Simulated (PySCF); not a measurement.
# SiCl3 under other conditions

One physical setting of the base script is moved in each run, with the edits that it forces.

Computed with PySCF 2.14.0. Level: each script names its method and basis.

1 further run of the same task is left out (it didn't finish).

## 1. The system as given

SiCl3: 4 atoms, charge 0, spin multiplicity 2.

Bond lengths: Si1–Cl2 2.060 Å, Si1–Cl3 2.060 Å, Si1–Cl4 2.060 Å. Angles: Cl2–Si1–Cl3 109.2°, Cl2–Si1–Cl4 109.2°, Cl3–Si1–Cl4 109.2°.

Coordinates:

```csv
atom,x (Å),y (Å),z (Å)
Si1,0.00000,0.00000,-0.54960
Cl2,1.93850,0.00000,0.14660
Cl3,-0.96930,1.67880,0.14660
Cl4,-0.96930,-1.67880,0.14660
```

## 2. Base script

Input file input.py:

```python
from pyscf import gto, scf

mol = gto.M(
    atom='Si 0 0 -0.5496; Cl 1.9385 0 0.1466; Cl -0.9693 1.6788 0.1466; Cl -0.9693 -1.6788 0.1466',
    basis='minao',
    charge=0,
    spin=1,
    symmetry=True,
    verbose=4,
)
mf = scf.UHF(mol)
mf.kernel()
mf.nuc_grad_method().kernel()
mf.dip_moment()
print('orbital energies (hartree):', [e[max(0, n-3):n+3].round(4) for e, n in zip(mf.mo_energy, mol.nelec)])
```

On the command line:

```bash
$ OMP_NUM_THREADS=1 python input.py
```

The log of this run is left out.

Base result: E(SCF) = -1667.348649 Eh, 9 cycles, ⟨S²⟩ = 0.756, μ = 1.60 D.

## 3. Sextet

Variant 1 changes spin (2S): 1 → 5.

Edit input.py of step 2 so:

```diff
@@ -6,3 +6,3 @@
     charge=0,
-    spin=1,
+    spin=5,
     symmetry=True,
```

On the command line:

```bash
$ OMP_NUM_THREADS=1 python input.py
```

Output (excerpt; [...] marks lines left out):

```text
[lines on the frontier levels of each cycle are left out]
PySCF version 2.14.0

[INPUT] verbose = 4
[INPUT] num. atoms = 4
[INPUT] num. electrons = 65
[INPUT] charge = 0
[INPUT] spin (= nelec alpha-beta = 2S) = 5
[INPUT] symmetry True subgroup None
[INPUT] Mole.unit = angstrom
[INPUT] Symbol           X                Y                Z      unit          X                Y                Z       unit  Magmom
[INPUT]  1 Si     0.000000000000   0.000000000000  -0.549600000000 AA    0.000000000000   0.000000000000  -1.038593478061 Bohr   0.0
[INPUT]  2 Cl     1.938500000000   0.000000000000   0.146600000000 AA    3.663234092469   0.000000000000   0.277033849861 Bohr   0.0
[INPUT]  3 Cl    -0.969300000000   1.678800000000   0.146600000000 AA   -1.831711532541   3.172472217920   0.277033849861 Bohr   0.0
[INPUT]  4 Cl    -0.969300000000  -1.678800000000   0.146600000000 AA   -1.831711532541  -3.172472217920   0.277033849861 Bohr   0.0

nuclear repulsion = 320.079704887616
point group symmetry = Cs
symmetry origin: [-4.94236063e-05 -1.36642834e-17 -6.33203615e-03]
symmetry axis x: [ 1.00000000e+00 -4.26245842e-13 -2.81667508e-06]
symmetry axis y: [-2.81667508e-06  0.00000000e+00 -1.00000000e+00]
symmetry axis z: [-4.26245843e-13 -1.00000000e+00 -1.11022289e-16]
num. orbitals of irrep A' = 23
num. orbitals of irrep A" = 13
number of shells = 8
number of NR pGTOs = 168
number of NR cGTOs = 36
basis = minao
ecp = {}

******** <class 'pyscf.scf.uhf_symm.SymAdaptedUHF'> ********
method = SymAdaptedUHF
initial guess = minao
damping factor = 0
level_shift factor = 0
DIIS = <class 'pyscf.scf.diis.CDIIS'>
diis_start_cycle = 1
diis_space = 8
diis_damp = 0
SCF conv_tol = 1e-09
SCF conv_tol_grad = None
SCF max_cycles = 50
direct_scf = True
direct_scf_tol = 1e-13
number electrons alpha = 35  beta = 30
Freeze 0 electrons in irreps []
    65 free electrons in irreps A' A"
Set gradient conv threshold to 3.16228e-05
init E= -1667.98711212291

cycle= 1 E= -1666.71714455036  delta_E= 1.27  |g|= 0.11  |ddm|= 3.91

cycle= 2 E= -1666.75623733812  delta_E= -0.0391  |g|= 0.0686  |ddm|= 0.492

cycle= 3 E= -1666.77236053945  delta_E= -0.0161  |g|= 0.0489  |ddm|= 0.266
cycle= 4 E= -1666.7868512134  delta_E= -0.0145  |g|= 0.0202  |ddm|= 0.42

cycle= 5 E= -1666.78946863539  delta_E= -0.00262  |g|= 0.00906  |ddm|= 0.231
cycle= 6 E= -1666.79016938839  delta_E= -0.000701  |g|= 0.00569  |ddm|= 0.174

cycle= 7 E= -1666.79050454366  delta_E= -0.000335  |g|= 0.00362  |ddm|= 0.124

cycle= 8 E= -1666.79067527714  delta_E= -0.000171  |g|= 0.00213  |ddm|= 0.142

cycle= 9 E= -1666.79070253897  delta_E= -2.73e-05  |g|= 0.00139  |ddm|= 0.0162

cycle= 10 E= -1666.79072123086  delta_E= -1.87e-05  |g|= 0.00125  |ddm|= 0.0127

cycle= 11 E= -1666.79077819675  delta_E= -5.7e-05  |g|= 0.000878  |ddm|= 0.043

cycle= 12 E= -1666.79081648348  delta_E= -3.83e-05  |g|= 0.000465  |ddm|= 0.0525

cycle= 13 E= -1666.79082225176  delta_E= -5.77e-06  |g|= 0.000326  |ddm|= 0.0165

cycle= 14 E= -1666.79082488474  delta_E= -2.63e-06  |g|= 0.00021  |ddm|= 0.0119

cycle= 15 E= -1666.79082597688  delta_E= -1.09e-06  |g|= 5.21e-05  |ddm|= 0.0102

cycle= 16 E= -1666.79082599874  delta_E= -2.19e-08  |g|= 1.72e-05  |ddm|= 0.00168

cycle= 17 E= -1666.79082600105  delta_E= -2.31e-09  |g|= 7.8e-06  |ddm|= 0.000233

cycle= 18 E= -1666.79082600164  delta_E= -5.94e-10  |g|= 3.18e-06  |ddm|= 0.000174

Extra cycle  E= -1666.79082600168  delta_E= -4.27e-11  |g|= 2.46e-06  |ddm|= 2.44e-05
converged SCF energy = -1666.79082600168  <S^2> = 8.7684144  2S+1 = 6.006135

******** <class 'pyscf.grad.uhf.Gradients'> for <class 'pyscf.scf.uhf_symm.SymAdaptedUHF'> ********
unit = Eh/Bohr

WARN: Unable to to identify input symmetry using original axes.
Different symmetry axes will be used.

--------------- SymAdaptedUHF gradients ---------------
         x                y                z
0 Si    -0.0423421255     0.0000000000     0.2139510198
1 Cl    -0.2472309867     0.0000000000    -0.0611811433
2 Cl     0.1447865561    -0.1659041975    -0.0763849383
3 Cl     0.1447865561     0.1659041975    -0.0763849383
----------------------------------------------
Dipole moment(X, Y, Z, Debye):  2.41503, -0.00000, -0.21510
orbital energies (hartree): [array([-0.4043, -0.1998, -0.1396,  0.1436]), array([-0.4825, -0.4737, -0.3911, -0.139 , -0.1203,  0.0393])]
```

Run time: 8.3 s. Hardware: 1 thread of Arm Neoverse N1, shared host.

Result: E(SCF) = -1666.790826 Eh (+15.1791 eV from the base), ⟨S²⟩ = 8.768, μ = 2.42 D.

This is not the lowest spin state: the same input with spin=1 ends 15.18 eV lower.

## 4. Quartet

Variant 2 changes spin (2S): 1 → 3.

Edit input.py of step 2 so:

```diff
@@ -6,3 +6,3 @@
     charge=0,
-    spin=1,
+    spin=3,
     symmetry=True,
```

On the command line:

```bash
$ OMP_NUM_THREADS=1 python input.py
```

Output (excerpt; [...] marks lines left out):

```text
[lines on the frontier levels of each cycle are left out]
[... 6 set-up lines left out, the same as in an earlier log ...]
[INPUT] spin (= nelec alpha-beta = 2S) = 3
[... 36 set-up lines left out, the same as in an earlier log ...]
number electrons alpha = 34  beta = 31
[... 3 set-up lines left out, the same as in an earlier log ...]
init E= -1667.98711212291

cycle= 1 E= -1667.02984153619  delta_E= 0.957  |g|= 0.102  |ddm|= 3.09

cycle= 2 E= -1667.04409911095  delta_E= -0.0143  |g|= 0.0201  |ddm|= 0.283

cycle= 3 E= -1667.04480607505  delta_E= -0.000707  |g|= 0.00577  |ddm|= 0.0594

cycle= 4 E= -1667.04488084011  delta_E= -7.48e-05  |g|= 0.00136  |ddm|= 0.0227

cycle= 5 E= -1667.04488539673  delta_E= -4.56e-06  |g|= 0.000321  |ddm|= 0.00604

cycle= 6 E= -1667.04488570745  delta_E= -3.11e-07  |g|= 9.36e-05  |ddm|= 0.00173

cycle= 7 E= -1667.04488578026  delta_E= -7.28e-08  |g|= 0.000108  |ddm|= 0.000846

cycle= 8 E= -1667.04488567959  delta_E= 1.01e-07  |g|= 4.6e-05  |ddm|= 0.00153

cycle= 9 E= -1667.04488566344  delta_E= 1.62e-08  |g|= 6.99e-06  |ddm|= 0.000965

cycle= 10 E= -1667.04488566361  delta_E= -1.77e-10  |g|= 3.13e-06  |ddm|= 5.75e-05

Extra cycle  E= -1667.04488566365  delta_E= -3.64e-11  |g|= 2.34e-06  |ddm|= 1.72e-05
converged SCF energy = -1667.04488566365  <S^2> = 3.7620561  2S+1 = 4.0060235

******** <class 'pyscf.grad.uhf.Gradients'> for <class 'pyscf.scf.uhf_symm.SymAdaptedUHF'> ********
unit = Eh/Bohr

WARN: Unable to to identify input symmetry using original axes.
Different symmetry axes will be used.

--------------- SymAdaptedUHF gradients ---------------
         x                y                z
0 Si     0.0000133908    -0.0000000000     0.0887728873
1 Cl    -0.1691772646     0.0000000000    -0.0295950838
2 Cl     0.0845819369    -0.1464933388    -0.0295889018
3 Cl     0.0845819369     0.1464933388    -0.0295889018
----------------------------------------------
Dipole moment(X, Y, Z, Debye):  0.00013, -0.00000, -1.97401
orbital energies (hartree): [array([-0.5234, -0.4018, -0.1921,  0.1211,  0.1211]), array([-0.4885, -0.4109, -0.4109, -0.2214, -0.0413,  0.1887])]
```

It took 8.2 s on 1 thread of Arm Neoverse N1, shared host.

This run: E(SCF) = -1667.044886 Eh (+8.2658 eV from the base), 10 cycles, ⟨S²⟩ = 3.762, μ = 1.97 D.

This is not the lowest spin state: the same input with spin=1 ends 8.27 eV lower.

## 5. Coordinates × 0.93

Variant 3 changes geometry: coordinates × 1 → coordinates × 0.93.

Edit input.py of step 2 so:

```diff
@@ -3,3 +3,3 @@
 mol = gto.M(
-    atom='Si 0 0 -0.5496; Cl 1.9385 0 0.1466; Cl -0.9693 1.6788 0.1466; Cl -0.9693 -1.6788 0.1466',
+    atom='Si 0 0 -0.5111; Cl 1.8028 0 0.1363; Cl -0.9014 1.5613 0.1363; Cl -0.9014 -1.5613 0.1363',
     basis='minao',
```

On the command line:

```bash
$ OMP_NUM_THREADS=1 python input.py
```

Output:

```text
[lines on the frontier levels of each cycle are left out]
[... 6 set-up lines left out, the same as in an earlier log ...]
[INPUT] spin (= nelec alpha-beta = 2S) = 1
[... 3 set-up lines left out, the same as in an earlier log ...]
[INPUT]  1 Si     0.000000000000   0.000000000000  -0.511100000000 AA    0.000000000000   0.000000000000  -0.965839022265 Bohr   0.0
[INPUT]  2 Cl     1.802800000000   0.000000000000   0.136300000000 AA    3.406798257366   0.000000000000   0.257569670778 Bohr   0.0
[INPUT]  3 Cl    -0.901400000000   1.561300000000   0.136300000000 AA   -1.703399128683   2.950429398283   0.257569670778 Bohr   0.0
[INPUT]  4 Cl    -0.901400000000  -1.561300000000   0.136300000000 AA   -1.703399128683  -2.950429398283   0.257569670778 Bohr   0.0
[... 1 set-up line left out, the same as in an earlier log ...]
nuclear repulsion = 344.175585981731
[... 1 set-up line left out, the same as in an earlier log ...]
symmetry origin: [-6.83214169e-18  2.73285668e-17 -5.93374003e-03]
symmetry axis x: [0.00000000e+00 2.08166817e-17 1.00000000e+00]
symmetry axis y: [1. 0. 0.]
symmetry axis z: [ 0.00000000e+00 -1.00000000e+00  7.33770312e-18]
[... 22 set-up lines left out, the same as in an earlier log ...]
number electrons alpha = 33  beta = 32
[... 3 set-up lines left out, the same as in an earlier log ...]
init E= -1668.5791713285

cycle= 1 E= -1667.18898019718  delta_E= 1.39  |g|= 0.178  |ddm|= 2.13
cycle= 2 E= -1667.22878983055  delta_E= -0.0398  |g|= 0.0263  |ddm|= 0.551
cycle= 3 E= -1667.230034824  delta_E= -0.00124  |g|= 0.00972  |ddm|= 0.108
cycle= 4 E= -1667.23029477179  delta_E= -0.00026  |g|= 0.00246  |ddm|= 0.07
cycle= 5 E= -1667.23031373372  delta_E= -1.9e-05  |g|= 0.00073  |ddm|= 0.021
cycle= 6 E= -1667.23031535355  delta_E= -1.62e-06  |g|= 0.000186  |ddm|= 0.00556
cycle= 7 E= -1667.23031545005  delta_E= -9.65e-08  |g|= 2.85e-05  |ddm|= 0.00127
cycle= 8 E= -1667.23031545195  delta_E= -1.9e-09  |g|= 2.85e-06  |ddm|= 0.000142
cycle= 9 E= -1667.23031545197  delta_E= -1.91e-11  |g|= 7.83e-07  |ddm|= 1.29e-05
Extra cycle  E= -1667.23031545197  delta_E= -9.09e-13  |g|= 3.88e-07  |ddm|= 2.49e-06
converged SCF energy = -1667.23031545197  <S^2> = 0.75299092  2S+1 = 2.0029887

******** <class 'pyscf.grad.uhf.Gradients'> for <class 'pyscf.scf.uhf_symm.SymAdaptedUHF'> ********
unit = Eh/Bohr

WARN: Unable to to identify input symmetry using original axes.
Different symmetry axes will be used.

--------------- SymAdaptedUHF gradients ---------------
         x                y                z
0 Si     0.0000215653     0.0000000000     0.1960497934
1 Cl    -0.1960251610    -0.0000000000    -0.0653550940
2 Cl     0.0980017979    -0.1697438315    -0.0653473497
3 Cl     0.0980017979     0.1697438315    -0.0653473497
----------------------------------------------
Dipole moment(X, Y, Z, Debye):  0.00003,  0.00000, -1.36216
orbital energies (hartree): [array([-0.5128, -0.5006, -0.391 ,  0.1614,  0.1667,  0.1667]), array([-0.5086, -0.5086, -0.4981, -0.042 ,  0.1699,  0.2068])]
```

Wall time 8.6 s (1 thread of Arm Neoverse N1, shared host).

Outcome: E(SCF) = -1667.230315 Eh (+3.2200 eV from the base), 9 cycles, ⟨S²⟩ = 0.753, μ = 1.36 D.

## 6. All runs together

```csv
run,E(SCF) (hartree),from base (eV),cycles,"gap, α spin (eV)",SCF dipole (D)
base,-1667.348649,0,9,13.37,1.60
sextet,-1666.790826,+15.1791,18,7.71,2.42
quartet,-1667.044886,+8.2658,10,8.52,1.97
coordinates × 0.93,-1667.230315,+3.2200,9,15.03,1.36
```

What this shows: Of the runs whose energies can be compared, “sextet” moves the SCF energy most (+15.179 eV). The sextet solution found lies 15.18 eV above the base doublet at this geometry and level. The quartet solution found lies 8.27 eV above the base doublet at this geometry and level. 
